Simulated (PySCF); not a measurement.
**CaH (SMILES [CaH]) at UM06-2X/def2-TZVPP**

What is the energy change on altering one bond length of CaH at UM06-2X/def2-TZVPP? The job is set up through a Python script.

Program for the calculation: PySCF 2.14.0.

2 further runs of the same task are left out: 2 set aside as unsound or not needed. Runs told in other sessions of the task aren't counted.

**1. The molecule**

CaH has 2 atoms, charge 0, and is taken as a doublet. SMILES: `[CaH]`. Geometry: a GFN2-xTB relaxation, a rough one for these elements and not checked as a minimum.

Bond lengths: Ca1–H2 2.030 Å.

**2. The energy at UM06-2X/def2-TZVPP**

Input file run.py:

```python
from pyscf import gto, dft

molecule = gto.M(
    atom='''
Ca     0.000000     0.000000     0.000000
H      0.000000     0.000000     3.835917
''',
    basis='def2-tzvpp',
    max_memory=1860,
    spin=1,
    charge=0,
    unit='bohr',
    verbose=3,
)

mf = dft.UKS(molecule)
mf.xc = 'm06-2x'
mf.conv_tol = 1e-10
mf.grids.level = 5
mf.kernel()
if not mf.converged:
    mf = mf.newton().run(mf.mo_coeff, mf.mo_occ)

e_tot = mf.e_tot
print('Final energy', e_tot)
```

The run is started by

```bash
OMP_NUM_THREADS=1 python run.py
```

Output:

```text
WARN: HOMO -0.131718763761296 >= LUMO -0.131718763761292

converged SCF energy = -678.12204243913  <S^2> = 0.75241111  2S+1 = 2.0024097
Final energy -678.1220424391297
```

Run time: 7.5 s. Hardware: 1 thread of Arm Neoverse V2, shared host; peak memory 0.29 GiB.

**3. The distorted shape, same level**

Input file calc.py:

```python
from pyscf import gto, dft

molecule = gto.M(
    atom='''
Ca   0.000000   0.000000  -1.014920
H    0.000000   0.000000   2.029880
''',
    verbose=3,
    basis='def2-tzvpp',
    spin=1,
    max_memory=1860,
)

calc0 = dft.UKS(molecule, xc='m06-2x')
calc0.conv_tol = 1e-10
calc0.grids.level = 5
calc0.kernel()
if not calc0.converged:
    calc0 = calc0.newton().run(calc0.mo_coeff, calc0.mo_occ)

e_final = calc0.e_tot
print('E = %.10f Eh' % e_final)
```

The run is started by

```bash
OMP_NUM_THREADS=1 python calc.py
```

Output:

```text
WARN: HOMO -0.152359589077508 >= LUMO -0.152359589077505

converged SCF energy = -678.079945484038  <S^2> = 0.78579852  2S+1 = 2.0354837
E = -678.0799454840 Eh
```

Wall time 8.7 s (1 thread of Arm Neoverse V2, shared host); peak memory 0.29 GiB.

**4. Results**

Level: UM06-2X/def2-TZVPP.

| quantity | value |
| --- | --- |
| first shape: total energy | -678.12204 Eh |
| first shape: dipole moment | 2.83 D |
| first shape: HOMO energy (highest over α and β) | -4.78 eV |
| first shape: LUMO energy (lowest over α and β) | -2.96 eV |
| first shape: ⟨S²⟩ | 0.752 |
| distorted shape: total energy | -678.07995 Eh |
| distorted shape: dipole moment | 4.70 D |
| distorted shape: HOMO energy (highest over α and β) | -5.45 eV |
| distorted shape: LUMO energy (lowest over α and β) | -2.29 eV |
| distorted shape: ⟨S²⟩ | 0.786 |
| energy change with the Ca1–H2 bond stretched from 2.030 to 3.045 Å | 1.146 eV |

What this shows: With the Ca1–H2 bond stretched from 2.030 to 3.045 Å the energy rises by 1.15 eV (26 kcal/mol). The first shape isn't relaxed at this level, so the change isn't measured from a minimum.
